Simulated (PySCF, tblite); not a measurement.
# C8H11N: changes of charge, part 4 of 4

tblite 0.8.0 and PySCF 2.14.0. Atoms count from 0. The steps go on from the part before.

## Step 25: Single point (C8H11N+ (doublet), C[C]1C=C(N)C(C)=C[CH+]1): TPSS-D3(BJ)/def2-SVPD in acetonitrile

Geometry: PBE0-D3(BJ)/def2-SVP.

What the job is given:

```
{"job": {"kind": "sp", "xc": "TPSS", "basis": "def2-SVPD", "d3": "d3bj", "grid": 3, "solvent": "acetonitrile"}, "charge": 1, "multiplicity": 2}
C      3.018521     0.737003     0.005921
C      1.596197     0.289123     0.008880
C      1.291935    -1.106245     0.096153
C     -0.022988    -1.580577     0.103071
C     -1.103136    -0.717331     0.025907
C     -2.514150    -1.197000     0.029886
C     -0.803868     0.699601    -0.062448
N     -1.801870     1.573391    -0.137331
C      0.544117     1.167964    -0.068578
H      3.562094     0.287391    -0.840374
H      3.528524     0.403997     0.923961
H      3.107150     1.828214    -0.064359
H      2.116523    -1.821239     0.159928
H     -0.204420    -2.655202     0.171589
H     -2.555426    -2.289159     0.120766
H     -3.085805    -0.775412     0.874480
H     -3.037878    -0.925112    -0.902902
H     -2.772033     1.275104    -0.136531
H     -1.623097     2.571200    -0.200833
H      0.725961     2.243504    -0.136386
```

Log:

```text
final grid: 234736 points
cycle   1  E = -365.9134295371  dE = -2.480e-04  |g| = 5.059e-02  |ddm| = 9.639e-01
cycle   2  E = -365.9045037402  dE =  8.926e-03  |g| = 1.353e-01  |ddm| = 4.819e-01
cycle   3  E = -365.9150139481  dE = -1.051e-02  |g| = 5.117e-03  |ddm| = 2.922e-01
cycle   4  E = -365.9150233806  dE = -9.433e-06  |g| = 4.085e-03  |ddm| = 3.612e-02
cycle   5  E = -365.9150317981  dE = -8.417e-06  |g| = 1.272e-03  |ddm| = 1.249e-02
cycle   6  E = -365.9150329171  dE = -1.119e-06  |g| = 9.199e-04  |ddm| = 6.665e-03
cycle   7  E = -365.9150333851  dE = -4.680e-07  |g| = 3.242e-04  |ddm| = 2.849e-03
cycle   8  E = -365.9150334682  dE = -8.318e-08  |g| = 1.529e-04  |ddm| = 1.790e-03
cycle   9  E = -365.9150334815  dE = -1.331e-08  |g| = 6.173e-05  |ddm| = 7.068e-04
cycle  10  E = -365.9150334838  dE = -2.239e-09  |g| = 3.369e-05  |ddm| = 2.299e-04
converged SCF energy = -365.9150334838
```

It took 1.7 min on 1 thread of Intel Xeon Platinum 8488C, shared host; peak memory 1.5 GiB.

## Step 26: Changes of charge: TPSS-D3(BJ)/def2-SVPD

This step combines the energies above: geometries from PBE0-D3(BJ)/def2-SVP, zero-point and thermal terms from GFN2-xTB.

What the job is given:

```
{"job": {"kind": "rx", "dirs": [1], "geom": {"xc": "PBE0", "basis": "def2-SVP", "d3": "d3bj", "grid": 1}, "level": {"xc": "TPSS", "basis": "def2-SVPD", "d3": "d3bj", "grid": 3, "solvents": ["acetonitrile"]}}, "charge": 0, "multiplicity": 1}
C      3.007062     0.743612     0.034907
C      1.590668     0.243372     0.032843
C      1.317311    -1.128216     0.091079
C     -0.000708    -1.574307     0.092906
C     -1.082942    -0.694948     0.037519
C     -2.499974    -1.183333     0.058741
C     -0.814199     0.689047    -0.028220
N     -1.856158     1.600089    -0.039339
C      0.517813     1.131671    -0.028531
H      3.577726     0.329072    -0.811358
H      3.533255     0.443165     0.955126
H      3.050666     1.839729    -0.033880
H      2.138467    -1.848005     0.136559
H     -0.205019    -2.647987     0.142040
H     -2.542289    -2.275815     0.165345
H     -3.067023    -0.739386     0.894822
H     -3.041975    -0.926568    -0.870024
H     -2.733236     1.274413    -0.423698
H     -1.619334     2.535268    -0.343269
H      0.715007     2.207405    -0.075832
```

Output (the driver's rows laid out field by field):

```text
ionisation and electron attachment, TPSS-D3(BJ)/def2-SVPD // PBE0-D3(BJ)/def2-SVP

row 1
  change                  oxidation
  charge                  1
  multiplicity            2
  vertical_ev             7.3014
  vertical_s2             0.76
  formula                 C8H11N
  smiles                  C[C]1C=C(N)C(C)=C[CH+]1
  kept                    yes
  pieces                  1
  point_group             Cs
  adiabatic_electronic_ev 7.0353
  adiabatic_ev            6.9866
  free_energy_ev          6.9804
  s2                      0.762
  bonds_moved             6 7 1.384 1.329; 4 6 1.411 1.451; 1 2 1.4 1.431; 6 8 1.404 1.427
  spin_on                 2 C 0.373; 7 N 0.3; 4 C 0.25; 6 C 0.103
  charge_moved            7 N 0.188; 2 C 0.134; 4 C 0.092
  vertical_back_ev        6.8698
  relaxation_parent_ev    0.1656
  relaxation_ion_ev       0.2661
  reorganisation_ev       0.4317
  solution                solvent acetonitrile, absolute_potential_v 4.9649, solvation_parent_kj -22.88, solvation_ion_kj -217.35
```

It took 9.6 min on 1 thread of Intel Xeon Platinum 8488C, shared host; peak memory 1.5 GiB.

Energy taken up on oxidation, or given off on reduction (eV; adiabatic with zero-point energy):

```tsv
change	product	vertical	adiabatic	free energy	reorganisation	⟨S²⟩
oxidation (multiplicity 2)	C[C]1C=C(N)C(C)=C[CH+]1	7.30	6.99	6.98	0.43	0.76
```

On oxidation to multiplicity 2 charge changes most on N7 (+0.19 e), C2 (+0.13 e), C4 (+0.09 e); the spin sits on C2 (0.37), N7 (0.30), C4 (0.25); the bond C6–N7 goes from 1.384 to 1.329 Å; the absolute potential is 4.96 V in acetonitrile.

## Step 27: Single point (C₈H₁₁N): HF/ma-def2-SVP

Geometry: PBE0-D3(BJ)/def2-SVP.

Settings changed since step 26:

```diff
@@ -1,2 +1,2 @@
-{"job": {"kind": "rx", "dirs": [1], "geom": {"xc": "PBE0", "basis": "def2-SVP", "d3": "d3bj", "grid": 1}, "level": {"xc": "TPSS", "basis": "def2-SVPD", "d3": "d3bj", "grid": 3, "solvents": ["acetonitrile"]}}, "charge": 0, "multiplicity": 1}
+{"job": {"kind": "sp", "xc": "HF", "basis": "ma-def2-SVP", "grid": 2}, "charge": 0, "multiplicity": 1}
 C      3.007062     0.743612     0.034907
```

Log:

```text
final grid: 159752 points
cycle   1  E = -363.4467175076  dE =  2.385e+00  |g| = 5.207e-01  |ddm| = 9.916e+00
cycle   2  E = -363.5419986100  dE = -9.528e-02  |g| = 1.547e-01  |ddm| = 3.249e+00
cycle   3  E = -363.5491377468  dE = -7.139e-03  |g| = 7.899e-02  |ddm| = 1.222e+00
cycle   4  E = -363.5509162134  dE = -1.778e-03  |g| = 1.491e-02  |ddm| = 2.921e-01
cycle   5  E = -363.5509889228  dE = -7.271e-05  |g| = 3.833e-03  |ddm| = 7.670e-02
cycle   6  E = -363.5509984165  dE = -9.494e-06  |g| = 1.644e-03  |ddm| = 3.198e-02
cycle   7  E = -363.5510002317  dE = -1.815e-06  |g| = 6.503e-04  |ddm| = 1.366e-02
cycle   8  E = -363.5510006447  dE = -4.130e-07  |g| = 3.025e-04  |ddm| = 7.558e-03
cycle   9  E = -363.5510007485  dE = -1.038e-07  |g| = 1.387e-04  |ddm| = 2.885e-03
cycle  10  E = -363.5510007730  dE = -2.449e-08  |g| = 6.492e-05  |ddm| = 9.168e-04
cycle  11  E = -363.5510007783  dE = -5.286e-09  |g| = 1.718e-05  |ddm| = 5.634e-04
converged SCF energy = -363.5510007783
```

It took 5.5 s on 1 thread of Intel Xeon Platinum 8488C, shared host; peak memory 0.63 GiB.

## Step 28: Single point (C₈H₁₁N+ (doublet)): HF/ma-def2-SVP

Geometry: PBE0-D3(BJ)/def2-SVP, that of another charge or spin state.

Settings changed since step 27:

```diff
@@ -1,2 +1,2 @@
-{"job": {"kind": "sp", "xc": "HF", "basis": "ma-def2-SVP", "grid": 2}, "charge": 0, "multiplicity": 1}
+{"job": {"kind": "sp", "xc": "HF", "basis": "ma-def2-SVP", "grid": 2}, "charge": 1, "multiplicity": 2}
 C      3.007062     0.743612     0.034907
```

Log:

```text
final grid: 159752 points
cycle   1  E = -363.2989216896  dE = -3.337e-02  |g| = 1.064e-01  |ddm| = 1.410e+00
cycle   2  E = -363.3063468968  dE = -7.425e-03  |g| = 5.590e-02  |ddm| = 7.720e-01
cycle   3  E = -363.3088275827  dE = -2.481e-03  |g| = 2.479e-02  |ddm| = 2.367e-01
cycle   4  E = -363.3107111523  dE = -1.884e-03  |g| = 1.854e-02  |ddm| = 1.843e-01
cycle   5  E = -363.3119976569  dE = -1.287e-03  |g| = 1.340e-02  |ddm| = 1.329e-01
cycle   6  E = -363.3130749214  dE = -1.077e-03  |g| = 1.017e-02  |ddm| = 1.276e-01
cycle   7  E = -363.3137783296  dE = -7.034e-04  |g| = 7.562e-03  |ddm| = 1.120e-01
cycle   8  E = -363.3143189448  dE = -5.406e-04  |g| = 5.565e-03  |ddm| = 1.201e-01
cycle   9  E = -363.3144878137  dE = -1.689e-04  |g| = 4.652e-03  |ddm| = 4.890e-02
cycle  10  E = -363.3146377166  dE = -1.499e-04  |g| = 4.376e-03  |ddm| = 4.601e-02
cycle  11  E = -363.3149010511  dE = -2.633e-04  |g| = 3.469e-03  |ddm| = 9.634e-02
cycle  12  E = -363.3151471254  dE = -2.461e-04  |g| = 2.241e-03  |ddm| = 1.290e-01
cycle  13  E = -363.3152232802  dE = -7.615e-05  |g| = 1.339e-03  |ddm| = 7.868e-02
cycle  14  E = -363.3152358053  dE = -1.253e-05  |g| = 9.709e-04  |ddm| = 2.485e-02
cycle  15  E = -363.3152417343  dE = -5.929e-06  |g| = 6.202e-04  |ddm| = 2.087e-02
cycle  16  E = -363.3152438679  dE = -2.134e-06  |g| = 4.207e-04  |ddm| = 1.481e-02
cycle  17  E = -363.3152442744  dE = -4.065e-07  |g| = 3.231e-04  |ddm| = 7.505e-03
cycle  18  E = -363.3152448164  dE = -5.420e-07  |g| = 2.097e-04  |ddm| = 1.231e-02
cycle  19  E = -363.3152450585  dE = -2.421e-07  |g| = 1.182e-04  |ddm| = 4.597e-03
cycle  20  E = -363.3152451402  dE = -8.173e-08  |g| = 6.105e-05  |ddm| = 2.992e-03
cycle  21  E = -363.3152451580  dE = -1.773e-08  |g| = 3.269e-05  |ddm| = 1.391e-03
cycle  22  E = -363.3152451635  dE = -5.562e-09  |g| = 1.566e-05  |ddm| = 6.150e-04
converged SCF energy = -363.3152451635
```

It took 14 s on 1 thread of Intel Xeon Platinum 8488C, shared host; peak memory 0.66 GiB.

## Step 29: Single point (C₈H₁₁N): HF/ma-def2-SVP

Geometry: PBE0-D3(BJ)/def2-SVP, that of another charge or spin state.

What the job is given:

```
{"job": {"kind": "sp", "xc": "HF", "basis": "ma-def2-SVP", "grid": 2}, "charge": 0, "multiplicity": 1}
C      3.018521     0.737003     0.005921
C      1.596197     0.289123     0.008880
C      1.291935    -1.106245     0.096153
C     -0.022988    -1.580577     0.103071
C     -1.103136    -0.717331     0.025907
C     -2.514150    -1.197000     0.029886
C     -0.803868     0.699601    -0.062448
N     -1.801870     1.573391    -0.137331
C      0.544117     1.167964    -0.068578
H      3.562094     0.287391    -0.840374
H      3.528524     0.403997     0.923961
H      3.107150     1.828214    -0.064359
H      2.116523    -1.821239     0.159928
H     -0.204420    -2.655202     0.171589
H     -2.555426    -2.289159     0.120766
H     -3.085805    -0.775412     0.874480
H     -3.037878    -0.925112    -0.902902
H     -2.772033     1.275104    -0.136531
H     -1.623097     2.571200    -0.200833
H      0.725961     2.243504    -0.136386
```

Log:

```text
final grid: 159752 points
cycle   1  E = -363.4366887761  dE =  2.410e+00  |g| = 5.206e-01  |ddm| = 9.225e+00
cycle   2  E = -363.5326633838  dE = -9.597e-02  |g| = 1.656e-01  |ddm| = 2.343e+00
cycle   3  E = -363.5401047942  dE = -7.441e-03  |g| = 9.377e-02  |ddm| = 9.988e-01
cycle   4  E = -363.5426131845  dE = -2.508e-03  |g| = 1.356e-02  |ddm| = 2.623e-01
cycle   5  E = -363.5426815589  dE = -6.837e-05  |g| = 4.152e-03  |ddm| = 6.779e-02
cycle   6  E = -363.5426943416  dE = -1.278e-05  |g| = 1.975e-03  |ddm| = 3.618e-02
cycle   7  E = -363.5426974919  dE = -3.150e-06  |g| = 8.495e-04  |ddm| = 9.515e-03
cycle   8  E = -363.5426983087  dE = -8.168e-07  |g| = 4.113e-04  |ddm| = 4.136e-03
cycle   9  E = -363.5426985199  dE = -2.112e-07  |g| = 1.714e-04  |ddm| = 2.268e-03
cycle  10  E = -363.5426985580  dE = -3.809e-08  |g| = 7.832e-05  |ddm| = 1.080e-03
cycle  11  E = -363.5426985644  dE = -6.354e-09  |g| = 1.719e-05  |ddm| = 5.454e-04
converged SCF energy = -363.5426985644
```

It took 5.5 s on 1 thread of Intel Xeon Platinum 8488C, shared host; peak memory 0.66 GiB.

## Step 30: Single point (C₈H₁₁N+ (doublet), C[C]1C=C(N)C(C)=C[CH+]1): HF/ma-def2-SVP

Geometry: PBE0-D3(BJ)/def2-SVP.

Settings changed since step 29:

```diff
@@ -1,2 +1,2 @@
-{"job": {"kind": "sp", "xc": "HF", "basis": "ma-def2-SVP", "grid": 2}, "charge": 0, "multiplicity": 1}
+{"job": {"kind": "sp", "xc": "HF", "basis": "ma-def2-SVP", "grid": 2}, "charge": 1, "multiplicity": 2}
 C      3.018521     0.737003     0.005921
```

Log:

```text
final grid: 159752 points
cycle   1  E = -363.3125545881  dE = -3.358e-02  |g| = 1.061e-01  |ddm| = 1.235e+00
cycle   2  E = -363.3203470249  dE = -7.792e-03  |g| = 5.564e-02  |ddm| = 7.052e-01
cycle   3  E = -363.3230477479  dE = -2.701e-03  |g| = 2.738e-02  |ddm| = 1.979e-01
cycle   4  E = -363.3256700143  dE = -2.622e-03  |g| = 2.054e-02  |ddm| = 1.561e-01
cycle   5  E = -363.3274091613  dE = -1.739e-03  |g| = 1.526e-02  |ddm| = 1.300e-01
cycle   6  E = -363.3289607951  dE = -1.552e-03  |g| = 1.075e-02  |ddm| = 1.548e-01
cycle   7  E = -363.3297015585  dE = -7.408e-04  |g| = 7.500e-03  |ddm| = 1.086e-01
cycle   8  E = -363.3301630428  dE = -4.615e-04  |g| = 5.282e-03  |ddm| = 9.810e-02
cycle   9  E = -363.3303311119  dE = -1.681e-04  |g| = 3.984e-03  |ddm| = 4.783e-02
cycle  10  E = -363.3304494450  dE = -1.183e-04  |g| = 3.268e-03  |ddm| = 3.974e-02
cycle  11  E = -363.3305681899  dE = -1.187e-04  |g| = 1.665e-03  |ddm| = 6.330e-02
cycle  12  E = -363.3305932629  dE = -2.507e-05  |g| = 9.438e-04  |ddm| = 2.625e-02
cycle  13  E = -363.3305991123  dE = -5.849e-06  |g| = 5.033e-04  |ddm| = 1.432e-02
cycle  14  E = -363.3306001617  dE = -1.049e-06  |g| = 3.148e-04  |ddm| = 4.947e-03
cycle  15  E = -363.3306004732  dE = -3.115e-07  |g| = 1.817e-04  |ddm| = 2.108e-03
cycle  16  E = -363.3306005901  dE = -1.169e-07  |g| = 1.225e-04  |ddm| = 1.581e-03
cycle  17  E = -363.3306006381  dE = -4.808e-08  |g| = 7.542e-05  |ddm| = 9.367e-04
cycle  18  E = -363.3306006640  dE = -2.582e-08  |g| = 4.380e-05  |ddm| = 7.455e-04
cycle  19  E = -363.3306006740  dE = -9.981e-09  |g| = 2.474e-05  |ddm| = 4.887e-04
converged SCF energy = -363.3306006740
```

Run time: 12 s. Hardware: 1 thread of Intel Xeon Platinum 8488C, shared host; peak memory 0.66 GiB.

## Step 31: Changes of charge: HF/ma-def2-SVP

This step combines the energies above: geometries from PBE0-D3(BJ)/def2-SVP, zero-point and thermal terms from GFN2-xTB.

What the job is given:

```
{"job": {"kind": "rx", "dirs": [1], "geom": {"xc": "PBE0", "basis": "def2-SVP", "d3": "d3bj", "grid": 1}, "level": {"xc": "HF", "basis": "ma-def2-SVP"}}, "charge": 0, "multiplicity": 1}
C      3.007062     0.743612     0.034907
C      1.590668     0.243372     0.032843
C      1.317311    -1.128216     0.091079
C     -0.000708    -1.574307     0.092906
C     -1.082942    -0.694948     0.037519
C     -2.499974    -1.183333     0.058741
C     -0.814199     0.689047    -0.028220
N     -1.856158     1.600089    -0.039339
C      0.517813     1.131671    -0.028531
H      3.577726     0.329072    -0.811358
H      3.533255     0.443165     0.955126
H      3.050666     1.839729    -0.033880
H      2.138467    -1.848005     0.136559
H     -0.205019    -2.647987     0.142040
H     -2.542289    -2.275815     0.165345
H     -3.067023    -0.739386     0.894822
H     -3.041975    -0.926568    -0.870024
H     -2.733236     1.274413    -0.423698
H     -1.619334     2.535268    -0.343269
H      0.715007     2.207405    -0.075832
```

Output (the driver's rows laid out field by field):

```text
ionisation and electron attachment, HF/ma-def2-SVP // PBE0-D3(BJ)/def2-SVP

row 1
  change                  oxidation
  charge                  1
  multiplicity            2
  vertical_ev             6.4152
  vertical_s2             1.091
  formula                 C8H11N
  smiles                  C[C]1C=C(N)C(C)=C[CH+]1
  kept                    yes
  pieces                  1
  point_group             Cs
  adiabatic_electronic_ev 5.9974
  adiabatic_ev            5.9487
  free_energy_ev          5.9424
  s2                      1.1
  bonds_moved             6 7 1.384 1.329; 4 6 1.411 1.451; 1 2 1.4 1.431; 6 8 1.404 1.427
  spin_on                 2 C 0.676; 4 C 0.559; 3 C -0.505; 8 C 0.413
  charge_moved            7 N 0.204; 2 C 0.128; 6 C 0.106; 4 C 0.095
  vertical_back_ev        5.7715
  relaxation_parent_ev    0.2259
  relaxation_ion_ev       0.4178
  reorganisation_ev       0.6437
```

It took 37 s on 1 thread of Intel Xeon Platinum 8488C, shared host; peak memory 0.66 GiB.

Energy taken up on oxidation, or given off on reduction (eV; adiabatic with zero-point energy):

```tsv
change	product	vertical	adiabatic	free energy	reorganisation	⟨S²⟩
oxidation (multiplicity 2)	C[C]1C=C(N)C(C)=C[CH+]1	6.42	5.95	5.94	0.64	1.10
```

On oxidation to multiplicity 2 charge changes most on N7 (+0.20 e), C2 (+0.13 e), C6 (+0.11 e); the spin sits on C2 (0.68), C4 (0.56), C3 (-0.51); the bond C6–N7 goes from 1.384 to 1.329 Å.

## Step 32: Summary of results

What follows sums up all 4 parts.

```
                                    quantity                                value
   strongest single infrared mode (GFN2-xTB)                 609 cm⁻¹, 266 km/mol
                zero-point energy (GFN2-xTB)                       105.6 kcal/mol
                                 point group                                   C1
        rotational constants (main isotopes)                 3.04, 1.29, 0.92 GHz
ionisation energy (wB97X-D3(BJ)/ma-def2-SVP)  vertical 7.66 eV, adiabatic 7.29 eV
         ionisation energy (HSE06/6-311+G**)  vertical 7.43 eV, adiabatic 7.11 eV
   ionisation energy (TPSS-D3(BJ)/def2-SVPD)  vertical 7.30 eV, adiabatic 6.99 eV
          ionisation energy (HF/ma-def2-SVP)  vertical 6.42 eV, adiabatic 5.95 eV
```

What this shows: No mode is imaginary among the 54: a minimum at this level. The strongest single mode, at 609 cm⁻¹, is carried by H18, H17, N7. Unscaled tight-binding wavenumbers are off by several per cent, some by more. Its intensities can rank the bands wrongly. Over 3 steps the energy fell by 0.049 eV; of the close pairs, C5–H15 changed most, 1.090 to 1.103 Å (PBE0/def2-SVP). At wB97X-D3(BJ)/ma-def2-SVP, relaxation with the zero-point term after oxidation moves the energy taken up from 7.66 eV (vertical) to 7.29 eV (adiabatic, with zero-point energy). In steps 28, 30 the state is spin-contaminated.
